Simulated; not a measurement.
**GaIr4Ru: from a guess to a relaxed structure**

Where does this trial cell of GaIr4Ru go when cell and atoms are let free?

Method: DFT PBE, scalar-relativistic, plane waves, PAW.

### 1 The system as given

It takes space group F-43m (No. 216, cubic). The conventional cell has a = 6.954 Å, b = 6.954 Å, c = 6.954 Å, α = 90.00°, β = 90.00°, γ = 90.00°. Ga (site symmetry -43m) has 12 Ir at 2.88 Å and 4 Ru at 3.01 Å as nearest neighbours. Ru (site symmetry -43m) is surrounded by 12 Ir at 2.88 Å and 4 Ga at 3.01 Å. Ir (site symmetry 3m) has 6 Ir at 2.44 to 2.47 Å as nearest neighbours.

As a file:

```
Ga Ru Ir
1.0
     0.00000    3.47704    3.47704
     3.47704    0.00000    3.47704
     3.47704    3.47704    0.00000
Ga Ru Ir
1 1 4
Direct
  0.75000 0.75000 0.75000
  0.00000 0.00000 0.00000
  0.87731 0.37423 0.37423
  0.37423 0.37423 0.37423
  0.37423 0.87731 0.37423
  0.37423 0.37423 0.87731
```

A structure generator made this guess: species swapped into a database cell of HoCdCu4 (F-43m, No. 216), with Ga on the Ho sites, Ru on the Cd sites and Ir on the Cu sites. The dimensions are guesses.

### 2 A first look at the guess

Contents of input.yaml:

```yaml
crystal:
  lattice:
    - [0.0, 3.47704021, 3.47704021]
    - [3.47704021, 0.0, 3.47704021]
    - [3.47704021, 3.47704021, 0.0]
  atoms:
    - { symbol: Ga, position: [0.75, 0.75, 0.75] }
    - { symbol: Ru, position: [0.0, 0.0, 0.0] }
    - { symbol: Ir, position: [0.87731001, 0.37423, 0.37423] }
    - { symbol: Ir, position: [0.37423, 0.37423, 0.37423] }
    - { symbol: Ir, position: [0.37423, 0.87731001, 0.37423] }
    - { symbol: Ir, position: [0.37423, 0.37423, 0.87731001] }
basis:
  ecutwfc: 420
kpoints:
  mp_grid: { grid: [4, 4, 4] }
hamiltonian:
  xc: pbe
scf:
  occupations: { method: gaussian, width: 0.1 }
  lower_state_search: "off"
output:
  forces: true
  stress: true
  eigenvalues: true
```

Run with:

```
dft run input.yaml --threads 1 --pin off --max-ram 2560MiB --backend cpu --events-out ev --progress --plain --runs-dir out
```

What it wrote, cut to the lines that bear on the results:

```text
[...]
SCF converged after 8 iterations
Free energy (F): -57397.972990 eV
[...]
E sigma→0 (E₀):  -57397.962501 eV
Entropy (-TS):   -0.020978 eV (-3.496 meV/atom)
Fermi energy:    23.717178 eV
[...]
--- Forces (eV/Å), atoms counted from 1 ---
  atom   1  Ga    -0.00000000     0.00000000    -0.00000000
  atom   2  Ru     0.00000000    -0.00000000    -0.00000000
  atom   3  Ir     0.43347942    -0.43347942    -0.43347942
  atom   4  Ir     0.43347942     0.43347942     0.43347942
  atom   5  Ir    -0.43347942     0.43347942    -0.43347942
  atom   6  Ir    -0.43347942    -0.43347942     0.43347942
[...]
--- Stress (GPa, compression-positive) ---
       42.963615      -0.000000       0.000000
        0.000000      42.963615      -0.000000
        0.000000      -0.000000      42.963615
  P = ⅓ Tr σ = 42.9636 GPa (429.636 kbar)
--- Band table (eV; the first three rows and the last of 8) ---
[...]
```

It took 1.8 s on 1 thread of Intel Xeon 6975P-C (Granite Rapids), shared host; peak memory 0.37 GiB.

The probe gives pressure 43.0 GPa, largest force 0.75 eV/Å, gap on this mesh none (metal). A cheap, loose relaxation comes first.

### 3 Rough relaxation on the coarse mesh

input.yaml, as its differences from that of step 2:

```diff
@@ -25 +25,6 @@
   eigenvalues: true
+relax:
+  adjacent_minimum: "off"
+  f_tol: 0.04
+  max_steps: 70
+  cell: { stress_tol: 0.4 }
```

Run with:

```
dft run input.yaml --threads 1 --pin off --max-ram 2560MiB --backend cpu --events-out ev --progress --plain --runs-dir out
```

What it wrote:

```text
Warning: RAYON_NUM_THREADS=1 ignored (pool sized by the plan → 1); use --threads N
Engine: dft, x86_64-unknown-linux-gnu
Pseudopotentials: kind: paw
Pseudopotential: Ga, paw, valence charge 13, recommended cutoff 420 eV (normal), Ga.paw
Pseudopotential: Ru, paw, valence charge 16, recommended cutoff 420 eV (normal), Ru.paw
Pseudopotential: Ir, paw, valence charge 17, recommended cutoff 420 eV (normal), Ir.paw
Functional definition: PBE
  parameter kappa = 0.804
  parameter beta = 0.06672455060314922
  exchange = pbe_x(kappa = kappa, mu = beta*pi^2/3)
  correlation = pbe_c(beta = beta)
Crystal: 6 atoms, lattice volume = 84.074 Å³
Basis set: ecut = 420 eV, 1639 PW (Γ), exchange–correlation on 72×72×72 points (8 copies of the dense FFT grid, shifted against one another)
Bands: 59, of which v1, the nominal top of the filled ones, is band 49 counted from 1 (48 counted from 0)
Symmetry: 24 space group operations
Space group: F-43m (ITA 216), of the structure as read, at distance tolerance 4.4e-5 Å
k-points: 8 of 64 (time reversal used)
Non-local potential: Ga, projectors of the file, l = 0: 2, l = 1: 2, l = 2: 3, l = 3: 1
Non-local potential: Ru, projectors of the file, l = 0: 3, l = 1: 2, l = 2: 2, l = 3: 1
Non-local potential: Ir, projectors of the file, l = 0: 3, l = 1: 2, l = 2: 2, l = 3: 1
PAW form: soft (Blöchl's): semilocal exchange-correlation on the pseudo side does not see the compensation charge
PAW one-centre angular grid: Ga, 590 points (default); XC on 64 Gauss nodes
PAW one-centre angular grid: Ru, 590 points (default); XC on 64 Gauss nodes
PAW one-centre angular grid: Ir, 590 points (default); XC on 64 Gauss nodes
Initial density: superposition of atomic densities (neutral atoms: chi_scale 0, normalization atom), corrected by the library's trained network
Initial wavefunctions: pseudopotential atomic-orbital guess
Functional: x = pbe(κ = 0.804, μ = 0.2195149727645171), c = pbe(β = 0.06672455060314922)
SCF iter   1: F=—  HF=-57398.019703 eV  |F-HF|=—  |Δ(HF+E_count)|=         —  Δρ=1.95e-2  dr2=6.13e-1  ethr=1.77e-3  ⟨swp⟩=5.5  Hψ=1574  notcnv=0  defer=2
preconditioner: auto → Resta (q_TF=auto, 2.794 Å⁻¹)  ε∞=11.6  [insulator: Δε(μ)=0.102 eV  Ē_g=9.393 eV  σ=0.100 eV  W_gap=0.52  n_scr=26 (ndim 8)  ℏωp=30.6 eV  f_vac=0.000  D(μ)=3.67/eV (n_scr^D=26)  ε∞_Penn≈11.6]
SCF iter   2: F=—  HF=-57397.984133 eV  |F-HF|=—  |Δ(HF+E_count)|=   3.56e-2  Δρ=9.06e-3  dr2=1.33e-1  ethr=6.32e-4  ⟨swp⟩=1.0  Hψ=544  notcnv=0  defer=3
preconditioner: auto → Kerker (q_TF=auto, 2.794 Å⁻¹)  [metal: Δε(μ)=0.079 eV  Ē_g=9.412 eV  σ=0.100 eV  W_gap=0.39  n_scr=26 (ndim 8)  ℏωp=30.6 eV  f_vac=0.000  D(μ)=3.92/eV (n_scr^D=26)]
SCF iter   3: F=—  HF=-57397.973527 eV  |F-HF|=—  |Δ(HF+E_count)|=   1.06e-2  Δρ=1.32e-3  dr2=2.02e-3  ethr=1.37e-4  ⟨swp⟩=1.0  Hψ=451  notcnv=0  defer=3
SCF iter   4: F=—  HF=-57397.973284 eV  |F-HF|=—  |Δ(HF+E_count)|=   2.43e-4  Δρ=6.11e-4  dr2=2.08e-4  ethr=2.09e-6  ⟨swp⟩=2.1  Hψ=675  notcnv=0  defer=3
SCF iter   5: F=—  HF=-57397.973027 eV  |F-HF|=—  |Δ(HF+E_count)|=   2.57e-4  Δρ=2.23e-4  dr2=5.01e-5  ethr=2.14e-7  ⟨swp⟩=2.1  Hψ=584  notcnv=0  defer=3
SCF iter   6: F=—  HF=-57397.972991 eV  |F-HF|=—  |Δ(HF+E_count)|=   3.61e-5  Δρ=4.98e-5  dr2=3.71e-6  ethr=5.17e-8  ⟨swp⟩=2.0  Hψ=668  notcnv=0  defer=3
SCF iter   7: F=—  HF=-57397.972990 eV  |F-HF|=—  |Δ(HF+E_count)|=   5.47e-7  Δρ=1.59e-5  dr2=4.45e-7  ethr=3.82e-9  ⟨swp⟩=2.0  Hψ=629  notcnv=0  defer=3
SCF iter   8: F=-57397.972990 eV  HF=-57397.972990 eV  |F-HF|=4.75e-9  |Δ(HF+E_count)|=   5.14e-8  Δρ=2.69e-6  dr2=7.84e-9  ethr=1.03e-10  ⟨swp⟩=8.9  Hψ=1646  notcnv=0
SCF 1 converged in 8 iterations: F = -57397.972990 eV  dr2 = 7.84e-9
relax step   1: F+E_penalty+E_count = -57397.97298993 eV  Δ(F+E_penalty+E_count) = +0.000e0 eV  max|allowed force component| = 4.335e-1 eV/Å  Δτ_max = 0.0000 Å  P = +42.964 GPa  Ω = 84.074 Å³  (8 SCF iters, dr2 threshold 1.00e-7 eV, accepted)
Crystal: 6 atoms, lattice volume = 96.981 Å³
Basis set: ecut = 420 eV, 1917 PW (Γ), exchange–correlation on 72×72×72 points (8 copies of the dense FFT grid, shifted against one another)
Initial density: handed on by an earlier stage of this run
Initial wavefunctions: those handed on with the density
iter 1 solved again at ethr=1.09e-3 eV; its pass at ethr=3.10e-3 eV (dr2=1.05e0 eV) is discarded
SCF iter   1: F=—  HF=-57399.399918 eV  |F-HF|=—  |Δ(HF+E_count)|=         —  Δρ=2.19e-2  dr2=1.05e0  ethr=1.09e-3  ⟨swp⟩=1.4  Hψ=2425  notcnv=0
preconditioner: auto → Kerker (q_TF=auto, 2.728 Å⁻¹)  [metal: Δε(μ)=0.068 eV  Ē_g=8.317 eV  σ=0.100 eV  W_gap=0.37  n_scr=26 (ndim 8)  ℏωp=28.5 eV  f_vac=0.000  D(μ)=5.86/eV (n_scr^D=58)]
SCF iter   2: F=—  HF=-57399.357734 eV  |F-HF|=—  |Δ(HF+E_count)|=   4.22e-2  Δρ=9.99e-3  dr2=2.38e-1  ethr=1.09e-3  ⟨swp⟩=1.0  Hψ=472  notcnv=0
SCF iter   3: F=—  HF=-57399.347488 eV  |F-HF|=—  |Δ(HF+E_count)|=   1.02e-2  Δρ=1.68e-3  dr2=1.69e-3  ethr=2.45e-4  ⟨swp⟩=1.2  Hψ=475  notcnv=0
SCF iter   4: F=—  HF=-57399.345988 eV  |F-HF|=—  |Δ(HF+E_count)|=   1.50e-3  Δρ=8.77e-4  dr2=6.07e-4  ethr=1.74e-6  ⟨swp⟩=3.0  Hψ=882  notcnv=0
SCF iter   5: F=—  HF=-57399.345844 eV  |F-HF|=—  |Δ(HF+E_count)|=   1.44e-4  Δρ=2.94e-4  dr2=1.83e-4  ethr=6.26e-7  ⟨swp⟩=2.1  Hψ=670  notcnv=0
SCF iter   6: F=—  HF=-57399.345771 eV  |F-HF|=—  |Δ(HF+E_count)|=   7.34e-5  Δρ=5.03e-5  dr2=2.74e-6  ethr=1.89e-7  ⟨swp⟩=2.2  Hψ=627  notcnv=0
SCF iter   7: F=-57399.345771 eV  HF=-57399.345771 eV  |F-HF|=2.30e-7  |Δ(HF+E_count)|=   3.39e-7  Δρ=1.36e-5  dr2=2.45e-7  ethr=6.19e-10  ⟨swp⟩=6.6  Hψ=2047  notcnv=0
SCF 2 converged in 7 iterations: F = -57399.345771 eV  dr2 = 2.45e-7
relax step   2: F+E_penalty+E_count = -57399.34577073 eV  Δ(F+E_penalty+E_count) = -1.373e0 eV  max|allowed force component| = 1.688e-2 eV/Å  Δτ_max = 0.0073 Å  P = -2.885 GPa  Ω = 96.981 Å³  energy of the carried Pulay correction = -7.510e-3 eV  (7 SCF iters, dr2 threshold 6.00e-7 eV, accepted)
Crystal: 6 atoms, lattice volume = 96.054 Å³
Basis set: ecut = 420 eV, 1893 PW (Γ), exchange–correlation on 72×72×72 points (8 copies of the dense FFT grid, shifted against one another)
iter 1 solved again at ethr=5.13e-6 eV; its pass at ethr=3.10e-3 eV (dr2=4.98e-3 eV) is discarded
SCF iter   1: F=—  HF=-57399.356881 eV  |F-HF|=—  |Δ(HF+E_count)|=         —  Δρ=1.48e-3  dr2=4.64e-3  ethr=5.13e-6  ⟨swp⟩=2.6  Hψ=1933  notcnv=0
preconditioner: auto → Kerker (q_TF=auto, 2.733 Å⁻¹)  [metal: Δε(μ)=0.064 eV  Ē_g=8.415 eV  σ=0.100 eV  W_gap=0.32  n_scr=26 (ndim 8)  ℏωp=28.6 eV  f_vac=0.000  D(μ)=6.53/eV (n_scr^D=64)]
SCF iter   2: F=—  HF=-57399.356700 eV  |F-HF|=—  |Δ(HF+E_count)|=   1.81e-4  Δρ=7.08e-4  dr2=1.13e-3  ethr=4.79e-6  ⟨swp⟩=1.0  Hψ=472  notcnv=0
SCF iter   3: F=—  HF=-57399.356646 eV  |F-HF|=—  |Δ(HF+E_count)|=   5.42e-5  Δρ=1.06e-4  dr2=1.02e-5  ethr=1.17e-6  ⟨swp⟩=1.1  Hψ=474  notcnv=0
SCF iter   4: F=—  HF=-57399.356631 eV  |F-HF|=—  |Δ(HF+E_count)|=   1.47e-5  Δρ=5.65e-5  dr2=2.87e-6  ethr=1.05e-8  ⟨swp⟩=2.4  Hψ=767  notcnv=0
iter 5 did not close the SCF: its close was put off for the readings that it lacked (scf_convergence_deferred on its scf_iter line)
SCF iter   5: F=-57399.356630 eV  HF=-57399.356630 eV  |F-HF|=4.43e-7  |Δ(HF+E_count)|=   8.67e-7  Δρ=1.51e-5  dr2=4.47e-7  ethr=2.96e-9  ⟨swp⟩=2.0  Hψ=732  notcnv=0
SCF iter   6: F=-57399.356630 eV  HF=-57399.356630 eV  |F-HF|=9.59e-9  |Δ(HF+E_count)|=   5.68e-8  Δρ=3.91e-6  dr2=1.94e-8  ethr=4.60e-10  ⟨swp⟩=3.0  Hψ=1703  notcnv=0
SCF 3 converged in 6 iterations: F = -57399.356630 eV  dr2 = 1.94e-8
relax step   3: F+E_penalty+E_count = -57399.35663016 eV  Δ(F+E_penalty+E_count) = -1.086e-2 eV  max|allowed force component| = 3.671e-3 eV/Å  Δτ_max = 0.0003 Å  P = -0.667 GPa  Ω = 96.054 Å³  energy of the carried Pulay correction = -7.007e-3 eV  (6 SCF iters, dr2 threshold 6.00e-7 eV, accepted)
Crystal: 6 atoms, lattice volume = 95.785 Å³
iter 1 solved again at ethr=4.29e-7 eV; its pass at ethr=3.10e-3 eV (dr2=4.16e-4 eV) is discarded
SCF iter   1: F=—  HF=-57399.357361 eV  |F-HF|=—  |Δ(HF+E_count)|=         —  Δρ=4.30e-4  dr2=3.95e-4  ethr=4.29e-7  ⟨swp⟩=2.0  Hψ=1833  notcnv=0
preconditioner: auto → Kerker (q_TF=auto, 2.734 Å⁻¹)  [metal: Δε(μ)=0.063 eV  Ē_g=8.433 eV  σ=0.100 eV  W_gap=0.32  n_scr=26 (ndim 8)  ℏωp=28.6 eV  f_vac=0.000  D(μ)=6.41/eV (n_scr^D=64)]
SCF iter   2: F=—  HF=-57399.357344 eV  |F-HF|=—  |Δ(HF+E_count)|=   1.63e-5  Δρ=2.06e-4  dr2=9.67e-5  ethr=4.07e-7  ⟨swp⟩=1.0  Hψ=472  notcnv=0
SCF iter   3: F=—  HF=-57399.357340 eV  |F-HF|=—  |Δ(HF+E_count)|=   4.66e-6  Δρ=2.91e-5  dr2=8.25e-7  ethr=9.97e-8  ⟨swp⟩=1.1  Hψ=474  notcnv=0
iter 4 did not close the SCF: its close was put off for the readings that it lacked (scf_convergence_deferred on its scf_iter line)
SCF iter   4: F=-57399.357339 eV  HF=-57399.357340 eV  |F-HF|=3.73e-7  |Δ(HF+E_count)|=   1.63e-7  Δρ=1.56e-5  dr2=2.45e-7  ethr=8.51e-10  ⟨swp⟩=2.2  Hψ=817  notcnv=0
iter 5 did not close the SCF: its close was put off for the readings that it lacked (scf_convergence_deferred on its scf_iter line)
SCF iter   5: F=-57399.357339 eV  HF=-57399.357339 eV  |F-HF|=2.97e-8  |Δ(HF+E_count)|=   1.12e-7  Δρ=4.29e-6  dr2=2.88e-8  ethr=2.53e-10  ⟨swp⟩=2.1  Hψ=659  notcnv=0
SCF iter   6: F=-57399.357339 eV  HF=-57399.357339 eV  |F-HF|=5.38e-10  |Δ(HF+E_count)|=   4.54e-9  Δρ=1.02e-6  dr2=1.01e-9  ethr=2.97e-11  ⟨swp⟩=2.4  Hψ=1516  notcnv=0
SCF 4 converged in 6 iterations: F = -57399.357339 eV  dr2 = 1.01e-9
relax step   4: F+E_penalty+E_count = -57399.35733948 eV  Δ(F+E_penalty+E_count) = -7.093e-4 eV  max|allowed force component| = 4.452e-5 eV/Å  Δτ_max = 0.0001 Å  P = +0.002 GPa  Ω = 95.785 Å³  energy of the carried Pulay correction = -6.860e-3 eV  (6 SCF iters, dr2 threshold 6.00e-7 eV, accepted)
Initial wavefunctions: pseudopotential atomic-orbital guess (no wavefunctions were taken with the density)
iter 1 solved again at ethr=2.36e-7 eV; its pass at ethr=3.10e-3 eV (dr2=2.29e-4 eV) is discarded
SCF iter   1: F=—  HF=-57399.360673 eV  |F-HF|=—  |Δ(HF+E_count)|=         —  Δρ=9.87e-4  dr2=2.93e-5  ethr=2.36e-7  ⟨swp⟩=3.0  Hψ=2567  notcnv=0
preconditioner: auto → Kerker (q_TF=auto, 2.734 Å⁻¹)  [metal: Δε(μ)=0.062 eV  Ē_g=8.432 eV  σ=0.100 eV  W_gap=0.31  n_scr=26 (ndim 8)  ℏωp=28.6 eV  f_vac=0.000  D(μ)=6.39/eV (n_scr^D=64)]
SCF iter   2: F=—  HF=-57399.362243 eV  |F-HF|=—  |Δ(HF+E_count)|=   1.57e-3  Δρ=5.07e-4  dr2=9.58e-6  ethr=3.02e-8  ⟨swp⟩=2.0  Hψ=512  notcnv=0
SCF iter   3: F=—  HF=-57399.362784 eV  |F-HF|=—  |Δ(HF+E_count)|=   5.41e-4  Δρ=6.12e-5  dr2=1.43e-7  ethr=9.88e-9  ⟨swp⟩=2.0  Hψ=540  notcnv=0
SCF iter   4: F=—  HF=-57399.362801 eV  |F-HF|=—  |Δ(HF+E_count)|=   1.64e-5  Δρ=1.35e-5  dr2=6.26e-8  ethr=1.47e-10  ⟨swp⟩=2.4  Hψ=856  notcnv=0
SCF iter   5: F=—  HF=-57399.362801 eV  |F-HF|=—  |Δ(HF+E_count)|=   2.16e-7  Δρ=1.74e-6  dr2=4.01e-9  ethr=6.45e-11  ⟨swp⟩=2.0  Hψ=588  notcnv=0
SCF iter   6: F=-57399.362801 eV  HF=-57399.362801 eV  |F-HF|=3.49e-10  |Δ(HF+E_count)|=  7.57e-10  Δρ=5.02e-7  dr2=4.02e-10  ethr=3.96e-12  ⟨swp⟩=4.1  Hψ=1466  notcnv=0
SCF 5 converged in 6 iterations: F = -57399.362801 eV  dr2 = 4.02e-10
relax step   5: F+E_penalty+E_count = -57399.36280101 eV  Δ(F+E_penalty+E_count) = -5.462e-3 eV  max|allowed force component| = 1.004e-4 eV/Å  Δτ_max = 0.0000 Å  P = +0.006 GPa  Ω = 95.785 Å³  stress off target by 6.23e-3 GPa  SCF on the basis re-selected at this cell (its energy is not comparable with the rows above)  (6 SCF iters)
basis re-selected at this cell: Δ(F+E_penalty+E_count) = -5.462e-3 eV, ΔP = +0.005 GPa vs the last step (what re-selecting the basis moved, of the pressure what is left beyond the Pulay correction that the steps carried, after the strain that the cell walked since its last selection, with what the two solves' SCF thresholds leave and, on support functions, any second-order correction that the steps lacked; it is no measure of the basis error at this ecutwfc). This SCF's stress stands 6.23e-3 GPa from its target on what of the cell is left free (relax.cell.stress_tol is 4.00e-1 GPa) and its largest allowed force component is 1.00e-4 eV/Å (relax.f_tol is 4.00e-2 eV/Å): within both
SCF converged after 6 iterations
Free energy (F): -57399.362801 eV
Harris-Foulkes:  -57399.362801 eV  (|F-HF|=3.49e-10)
Internal energy: -57399.330848 eV  (E = F + TS)
E sigma→0 (E₀):  -57399.346824 eV
Entropy (-TS):   -0.031953 eV (-5.326 meV/atom)
Fermi energy:    20.107331 eV
--- Per-component energies (eV) ---
  E_band       = -695.256766
  E_kinetic    = 3119.624535
  E_local      = -8442.989555  (includes V_loc(G=0)·N_el)
  E_nonlocal   = 1068.116603
  E_hartree    = 3311.393940
  E_xc         = -1325.830869
  E_vxc        = -1490.075090  (∫ρ·V_xc dr)
  E_paw        = -42350.834493  (= ΣΔE_a)
  E_vpaw       = -1572.721345  (= ΣTr[D̂ρ^β])
  E_aug_tail   = -0.000047  (compensation charges beyond the density's cutoff)
  E_ewald      = -12778.810962
  E_smearing   = -0.031953  (= −TS)
  E_closure    = 0.000000  (closes the sum)
  Σ components = -57399.362801   (vs F -57399.362801, Δ=0.00e0)
--- Forces (eV/Å), atoms counted from 1 ---
  atom   1  Ga    -0.00000000     0.00000000    -0.00000000
  atom   2  Ru     0.00000000    -0.00000000     0.00000000
  atom   3  Ir     0.00010044    -0.00010044    -0.00010044
  atom   4  Ir     0.00010044     0.00010044     0.00010044
  atom   5  Ir    -0.00010044     0.00010044    -0.00010044
  atom   6  Ir    -0.00010044    -0.00010044     0.00010044
  max |Σ_I F_I| component: 6.27e-17 eV/Å
--- Stress (GPa, compression-positive) ---
        0.006229       0.000000       0.000000
        0.000000       0.006229      -0.000000
        0.000000      -0.000000       0.006229
  P = ⅓ Tr σ = 0.0062 GPa (0.062 kbar)
--- Band table (eV; the first three rows and the last of 8) ---
  k-point 0: bands = ["-72.3625", "-72.2675", "-72.2675", "-72.2675", "-52.4576", "-30.2671", "-29.5256", "-29.5256", "-29.5256", "-29.2212", "-29.2212", "-28.9071", "-28.9071", "-28.9071", "-28.8226", "-28.8226", "-28.8226", "-22.4392", "-22.4392", "-22.4392", "4.8105", "4.8105", "4.8105", "4.8117", "4.8117", "9.6160", "11.6481", "13.4236", "13.4236", "13.4236", "14.7359", "14.7359", "14.7359", "14.9484", "14.9484", "17.9240", "17.9240", "17.9240", "17.9680", "17.9680", "19.1091", "19.4261", "19.4261", "19.4261", "19.5426", "19.5426", "19.5426", "19.9994", "19.9994", "22.0797", "22.0797", "22.0797", "22.0948", "22.6407", "22.6407", "22.6407", "25.9148", "25.9148", "25.9148"]
  k-point 1: bands = ["-72.3526", "-72.2775", "-72.2675", "-72.2675", "-52.4576", "-30.1683", "-29.5222", "-29.4864", "-29.4864", "-29.1937", "-29.1937", "-29.0227", "-28.9410", "-28.9410", "-28.8597", "-28.8597", "-28.8226", "-22.4398", "-22.4390", "-22.4390", "4.8085", "4.8085", "4.8089", "4.8126", "4.8126", "10.2801", "12.0422", "13.5601", "13.7971", "13.7971", "14.3580", "15.0243", "15.0243", "15.3928", "15.3928", "17.0727", "17.3832", "17.3832", "17.6687", "17.6687", "18.0701", "18.9976", "18.9976", "19.3621", "19.4762", "19.4762", "19.7485", "20.2733", "20.2733", "20.5757", "20.7053", "20.7053", "22.4487", "22.6402", "22.7342", "22.7342", "25.2062", "25.2062", "26.2631"]
  k-point 2: bands = ["-72.3389", "-72.2914", "-72.2675", "-72.2675", "-52.4576", "-30.0464", "-29.5138", "-29.4464", "-29.4464", "-29.1663", "-29.1010", "-29.1010", "-29.0633", "-29.0633", "-28.8743", "-28.8743", "-28.8226", "-22.4405", "-22.4389", "-22.4389", "4.8070", "4.8079", "4.8079", "4.8121", "4.8121", "11.3639", "12.1602", "13.8398", "14.1840", "14.1840", "14.4025", "15.6054", "15.6054", "16.0362", "16.3038", "16.4195", "16.4195", "16.6212", "16.6212", "16.8127", "16.8127", "18.7340", "18.7340", "19.1195", "19.2997", "19.5329", "19.5329", "19.6941", "19.6941", "20.0471", "20.0471", "20.6894", "22.3134", "22.3134", "22.6397", "23.2259", "25.9601", "25.9601", "27.1162"]
  k-point 7: bands = ["-72.3161", "-72.3142", "-72.2675", "-72.2675", "-52.4576", "-29.8070", "-29.7945", "-29.3478", "-29.3458", "-29.1733", "-29.1665", "-29.0912", "-29.0884", "-28.9496", "-28.9472", "-28.9113", "-28.9112", "-22.4401", "-22.4392", "-22.4391", "4.8046", "4.8089", "4.8094", "4.8098", "4.8114", "12.5392", "13.0148", "13.1034", "14.5840", "14.8275", "15.0165", "15.2421", "15.2601", "15.4219", "15.5308", "15.9864", "16.5013", "16.6960", "16.6982", "16.9024", "17.7077", "17.7217", "18.0606", "18.0645", "18.1517", "19.4129", "19.8580", "19.9533", "20.2118", "20.2670", "20.4441", "20.4886", "20.5947", "20.9020", "23.7642", "24.3746", "24.5097", "26.6420", "27.7983"]
--- Relaxed structure (4 steps of the walk, 4 accepted, 1 SCFs on fresh bases) ---
  F+E_penalty+E_count = -57399.36280101 eV   max|allowed force component| = 1.004e-4 eV/Å   (the final SCF, on the basis selected at the relaxed cell)
  cell:  # Å, volume = 95.7847 Å³
    - [-2.7514946830263334e-33, 3.6315217485342366, 3.6315217485342366]
    - [3.6315217485342366, -1.4012238095320816e-33, 3.6315217485342366]
    - [3.6315217485342366, 3.6315217485342366, -1.0700245678021403e-33]
  atoms:
    - { symbol: Ga, position: [0.75, 0.75, 0.75] }
    - { symbol: Ru, position: [-1.6170614294370514e-17, -1.612903862054052e-17, -1.6212189968200514e-17] }
    - { symbol: Ir, position: [0.8756046606105914, 0.3747984464631362, 0.3747984464631362] }
    - { symbol: Ir, position: [0.3747984464631362, 0.3747984464631362, 0.3747984464631362] }
    - { symbol: Ir, position: [0.3747984464631362, 0.8756046606105914, 0.3747984464631362] }
    - { symbol: Ir, position: [0.3747984464631362, 0.3747984464631362, 0.8756046606105914] }
```

It took 10 s on 1 thread of Intel Xeon 6975P-C (Granite Rapids), shared host; peak memory 0.41 GiB.

Relaxation path:

```
step  energy from step 1 (eV/cell)  largest force component (eV/Å)  pressure (GPa)  volume (Å³)
   1                        0.0000                          0.4335           42.96        84.07
   2                       -1.3728                          0.0169           -2.88        96.98
   3                       -1.3836                          0.0037           -0.67        96.05
   4                       -1.3843                          0.0000            0.00        95.78
   5                       -1.3898                          0.0001            0.01        95.78
```

Step 1 is the start. Step 5 repeats the geometry before it on a plane-wave basis chosen anew for that cell, so its energy need not be comparable with the rows above.

Lengths and angles in the start's conventional setting:

|  | before | after | change |
| --- | --- | --- | --- |
| a (Å) | 6.954 | 7.263 | +4.4 % |
| b (Å) | 6.954 | 7.263 | +4.4 % |
| c (Å) | 6.954 | 7.263 | +4.4 % |
| volume (Å³/atom) | 14.01 | 15.96 | +13.9 % |
| shortest distance (Å) | 2.443 | 2.564 | +4.9 % |
| space group (0.01 Å) | F-43m | F-43m | same |

The run keeps the 24 symmetry operations of the start, so it could not have lowered the symmetry.

[end of part 1 of 2]
